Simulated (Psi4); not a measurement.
# BHLYP/cc-pVDZ run of B2H4F2 (SMILES [BH2-]1[F+][BH2-][F+]1)

What is the vertical ionisation energy of B2H4F2 at BHLYP/cc-pVDZ? 

Program for the calculation: Psi4 1.11.

## Step 1: The structure to begin with

The species is B2H4F2 (8 atoms), meant as a singlet with charge 0. SMILES: `[BH2-]1[F+][BH2-][F+]1`. The coordinates come from a PBE0-D4/def2-TZVP relaxation.

Bond lengths: B1–F2 1.538 Å, F2–B3 1.538 Å, B1–F4 1.538 Å, B3–F4 1.538 Å, B1–H5 1.190 Å, B1–H6 1.190 Å, B3–H7 1.190 Å, B3–H8 1.190 Å. Some angles: B1–F2–B3 91.9°, F2–B1–F4 88.1°, F2–B3–F4 88.1°, B1–F4–B3 91.9°, F2–B1–H5 110.0°, F2–B1–H6 110.0°, F4–B1–H5 110.0°, F4–B1–H6 110.0°, F2–B3–H7 110.0°, F2–B3–H8 110.0°.

## Step 2: Energy and gradient at BHLYP/cc-pVDZ

The input, input.json:

```json
{
  "schema_name": "qcschema_input",
  "schema_version": 1,
  "molecule": {
    "schema_name": "qcschema_molecule",
    "schema_version": 2,
    "symbols": ["B", "F", "B", "F", "H", "H", "H", "H"],
    "geometry": [-0.92218635, 1.79013756, -0.55520154, 1.20432246, 1.0128932, 1.26725034, 0.92218635, -1.78994859, 0.55539051, -1.2033776, -1.01270423, -1.2681952, -0.06803014, 2.94287049, -2.28713553, -2.72158356, 2.47251766, 0.60849181, 2.72158356, -2.47384047, -0.60773592, 0.0668963, -2.94192563, 2.28713553],
    "molecular_charge": 0,
    "molecular_multiplicity": 1,
    "fix_symmetry": "c1",
    "fix_com": true,
    "fix_orientation": true
  },
  "driver": "gradient",
  "model": {
    "method": "bhhlyp",
    "basis": "cc-pVDZ"
  },
  "keywords": {
    "puream": true,
    "e_convergence": 1e-09,
    "d_convergence": 1e-08,
    "scf_type": "pk",
    "dft_radial_points": 99,
    "dft_spherical_points": 590
  }
}
```

On the command line:

```sh
psi4 --qcschema input.json -n 1 --memory 2200MB
```

stdout:

```text
[...]
  Running in c1 symmetry.
[...]
  Nuclear repulsion =  118.500675984207220
[...]
  Multiplicity = 1
[...]
  Nalpha       = 16
  Nbeta        = 16
[...]
    Number of basis functions: 76
[...]
   @RKS iter   1:  -251.73089109402682   -7.02064e-01   2.97561e-03 DIIS/ADIIS
[...]
   @RKS iter  10:  -251.75194640387488   -9.09495e-13   8.45893e-10 DIIS
[...]
    Orbital Energies [Eh]
    ---------------------
    Doubly Occupied:
       1A    -25.381652     2A    -25.381612     3A     -7.176884
       4A     -7.176846     5A     -1.456572     6A     -1.398385
       7A     -0.730275     8A     -0.720784     9A     -0.653324
      10A     -0.639706    11A     -0.571588    12A     -0.560656
      13A     -0.533185    14A     -0.475017    15A     -0.429101
      16A     -0.390978
[...]
  @RKS Final Energy:  -251.75194640387488
   => Energetics <=
    Nuclear Repulsion Energy =            118.5006759842072199
    One-Electron Energy =                -581.7669827613742655
    Two-Electron Energy =                 227.3434257562701930
    DFT Exchange-Correlation Energy =     -15.8290653829780048
    Empirical Dispersion Energy =           0.0000000000000000
    VV10 Nonlocal Energy =                  0.0000000000000000
    Total Energy =                       -251.7519464038748822
[...]
 Multipole Moments:
 ------------------------------------------------------------------------------------
     Multipole            Electronic (a.u.)      Nuclear  (a.u.)        Total (a.u.)
 ------------------------------------------------------------------------------------
 L = 1.  Multiply by 2.5417464519 to convert [e a0] to [Debye]
 Dipole X            :         -0.0073969            0.0073699           -0.0000270
 Dipole Y            :         -0.0020231            0.0022676            0.0002446
 Dipole Z            :          0.0069806           -0.0068030            0.0001776
 Magnitude           :                                                    0.0003035
[...]
  -Total Gradient:
     Atom            X                  Y                   Z
    ------   -----------------  -----------------  -----------------
       1        0.006457697654    -0.012567285155     0.003918799363
       2       -0.001823831579    -0.001574814047    -0.001938342756
       3       -0.006492171134     0.012611469745    -0.003827794338
       4        0.001828550757     0.001552835690     0.001917199031
       5       -0.000523396027     0.000158930941     0.000357725852
       6        0.000288794015     0.000298101545    -0.000524729410
       7       -0.000266489075    -0.000318592847     0.000490524754
       8        0.000530589451    -0.000160685376    -0.000393092707
[...]
```

The result, in JSON:

```text
{
 "driver": "gradient",
 "model": {
  "method": "bhhlyp",
  "basis": "cc-pVDZ"
 },
 "success": true,
 "return_result": [0.006457697653504622, -0.012567285155184512, 0.003918799362801116, -0.001823831578837934, -0.0015748140471546906, -0.001938342755732625, -0.006492171134002779, 0.012611469744767002, -0.003827794338474749, 0.001828550757471431, 0.0015528356902131113, 0.0019171990313771453, -0.0005233960268403101, 0.00015893094087254117, 0.00035772585216703456, 0.0002887940146873852, 0.0002981015450228344, -0.0005247294103503941, -0.00026648907469399574, -0.00031859284666885257, 0.0004905247541733618, 0.000530589451077354, -0.0001606853758070459, -0.0003930927068818979],
 "properties": {
  "calcinfo_nbasis": 76,
  "calcinfo_nmo": 76,
  "calcinfo_nalpha": 16,
  "calcinfo_nbeta": 16,
  "calcinfo_natom": 8,
  "nuclear_repulsion_energy": 118.50067598420722,
  "return_energy": -251.75194640387488,
  "return_gradient": [0.006457697653504622, -0.012567285155184512, 0.003918799362801116, -0.001823831578837934, -0.0015748140471546906, -0.001938342755732625, -0.006492171134002779, 0.012611469744767002, -0.003827794338474749, 0.001828550757471431, 0.0015528356902131113, 0.0019171990313771453, -0.0005233960268403101, 0.00015893094087254117, 0.00035772585216703456, 0.0002887940146873852, 0.0002981015450228344, -0.0005247294103503941, -0.00026648907469399574, -0.00031859284666885257, 0.0004905247541733618, 0.000530589451077354, -0.0001606853758070459, -0.0003930927068818979],
  "scf_one_electron_energy": -581.7669827613743,
  "scf_two_electron_energy": 227.3434257562702,
  "scf_xc_energy": -15.829065382978005,
  "scf_dipole_moment": [-2.7018200039266582e-05, 0.0002445637908070619, 0.0001776353283646781],
  "scf_total_energy": -251.75194640387488,
  "scf_total_gradient": [0.006457697653504622, -0.012567285155184512, 0.003918799362801116, -0.001823831578837934, -0.0015748140471546906, -0.001938342755732625, -0.006492171134002779, 0.012611469744767002, -0.003827794338474749, 0.001828550757471431, 0.0015528356902131113, 0.0019171990313771453, -0.0005233960268403101, 0.00015893094087254117, 0.00035772585216703456, 0.0002887940146873852, 0.0002981015450228344, -0.0005247294103503941, -0.00026648907469399574, -0.00031859284666885257, 0.0004905247541733618, 0.000530589451077354, -0.0001606853758070459, -0.0003930927068818979],
  "scf_iterations": 10
 }
}
```

Wall time 14 s (1 thread of Intel Xeon 6975P-C (Granite Rapids), shared host); peak memory 1.2 GiB.

## Step 3: The doublet cation at the same level

The input, job.py:

```python
import psi4

psi4.set_memory(2200000000)
psi4.set_num_threads(1)
psi4.core.set_output_file('psi4.out', False)

m = psi4.geometry("""
1 2
B     -0.488000     0.947300    -0.293800
F      0.637300     0.536000     0.670600
B      0.488000    -0.947200     0.293900
F     -0.636800    -0.535900    -0.671100
H     -0.036000     1.557300    -1.210300
H     -1.440200     1.308400     0.322000
H      1.440200    -1.309100    -0.321600
H      0.035400    -1.556800     1.210300
symmetry c1
""")

psi4.set_options({
    'reference': 'uks',
    'puream': True,
    'e_convergence': 1e-09,
    'd_convergence': 1e-08,
    'scf_type': 'pk',
    'dft_radial_points': 99,
    'dft_spherical_points': 590,
    'maxiter': 100,
})

E = psi4.gradient('bhhlyp/cc-pVDZ')
print('gradient / Eh bohr^-1')
print(E.np.round(6))
```

On the command line:

```sh
python job.py
```

psi4.out:

```text
[...]
  Running in c1 symmetry.
[...]
  Nuclear repulsion =  118.500675990828697
[...]
  Multiplicity = 2
[...]
  Nalpha       = 16
  Nbeta        = 15
[...]
    Number of basis functions: 76
[...]
   @UKS iter   1:  -251.29313535168370   -2.64308e-01   2.02577e-03 DIIS/ADIIS
[...]
   @UKS iter  13:  -251.30726173711165   -9.09495e-13   3.28390e-09 DIIS
[...]
   @S^2 Observed:                7.572309221E-01
[...]
    Orbital Energies [Eh]
    ---------------------
    Alpha Occupied:
       1A    -25.668482     2A    -25.668458     3A     -7.456706
       4A     -7.456642     5A     -1.734193     6A     -1.675505
       7A     -1.004268     8A     -0.990263     9A     -0.924013
      10A     -0.920886    11A     -0.853962    12A     -0.828613
      13A     -0.812420    14A     -0.754430    15A     -0.718600
      16A     -0.680366
    Alpha Virtual:
      17A     -0.186706    18A     -0.118883    19A     -0.102885
      20A     -0.062122    21A     -0.029944    22A     -0.013420
      23A      0.007579    24A      0.023869    25A      0.041145
[...]
  @UKS Final Energy:  -251.30726173711165
   => Energetics <=
    Nuclear Repulsion Energy =            118.5006759908286966
    One-Electron Energy =                -573.0942784516176971
    Two-Electron Energy =                 218.8983545973797789
    DFT Exchange-Correlation Energy =     -15.6120138737024252
    Empirical Dispersion Energy =           0.0000000000000000
    VV10 Nonlocal Energy =                  0.0000000000000000
    Total Energy =                       -251.3072617371116451
  UHF NO Occupations:
  HONO-2 :   14  A 1.9989464
  HONO-1 :   15  A 1.9988830
[...]
 Multipole Moments:
 ------------------------------------------------------------------------------------
     Multipole            Electronic (a.u.)      Nuclear  (a.u.)        Total (a.u.)
 ------------------------------------------------------------------------------------
 L = 1.  Multiply by 2.5417464519 to convert [e a0] to [Debye]
 Dipole X            :          0.0009706           -0.0010280           -0.0000574
 Dipole Y            :         -0.0001272           -0.0003753           -0.0005024
 Dipole Z            :         -0.0001098            0.0007458            0.0006360
 Magnitude           :                                                    0.0008126
[...]
  -Total Gradient:
     Atom            X                  Y                   Z
    ------   -----------------  -----------------  -----------------
       1       -0.014501804943     0.028097110704    -0.008651025905
       2        0.013817461171     0.011618342217     0.014500328746
       3        0.014447847672    -0.028146972858     0.008797461648
       4       -0.013794826872    -0.011592323431    -0.014573416544
       5       -0.000836267040    -0.013487813073     0.011557763154
       6        0.013435662679    -0.010966236183    -0.004009684426
       7       -0.013419050802     0.010970247879     0.003978534787
       8        0.000850715251     0.013507604153    -0.011599663973
[...]
```

The script printed:

```text
gradient / Eh bohr^-1
[[-0.014502  0.028097 -0.008651]
 [ 0.013817  0.011618  0.0145  ]
 [ 0.014448 -0.028147  0.008797]
 [-0.013795 -0.011592 -0.014573]
 [-0.000836 -0.013488  0.011558]
 [ 0.013436 -0.010966 -0.00401 ]
 [-0.013419  0.01097   0.003979]
 [ 0.000851  0.013508 -0.0116  ]]
```

Run time: 21 s. Hardware: 1 thread of Intel Xeon 6975P-C (Granite Rapids), shared host; peak memory 1.2 GiB.

## Step 4: Results

Level: BHLYP/cc-pVDZ.

| quantity | value |
| --- | --- |
| singlet B2H4F2: total energy | -251.75195 Eh |
| singlet B2H4F2: dipole moment | 0.00 D |
| singlet B2H4F2: HOMO energy | -10.64 eV |
| singlet B2H4F2: LUMO energy | 1.42 eV |
| singlet B2H4F2: HOMO–LUMO gap | 12.06 eV |
| singlet B2H4F2: largest force on an atom | 0.755 eV/Å |
| doublet cation: total energy | -251.30726 Eh |
| doublet cation: HOMO energy (highest over α and β) | -17.25 eV |
| doublet cation: LUMO energy (lowest over α and β) | -13.57 eV |
| doublet cation: ⟨S²⟩ | 0.757 |
| doublet cation: largest force on an atom | 1.689 eV/Å |
| vertical ionisation energy (to the doublet cation) | 12.100 eV |

What this shows: Removing an electron at fixed nuclei costs 12.10 eV (1168 kJ/mol). The largest force (singlet B2H4F2) is 0.76 eV/Å: the shape isn't a stationary point for this species at this level. −ε(HOMO) before ionisation, 10.64 eV, is 1.46 eV below this ionisation energy.
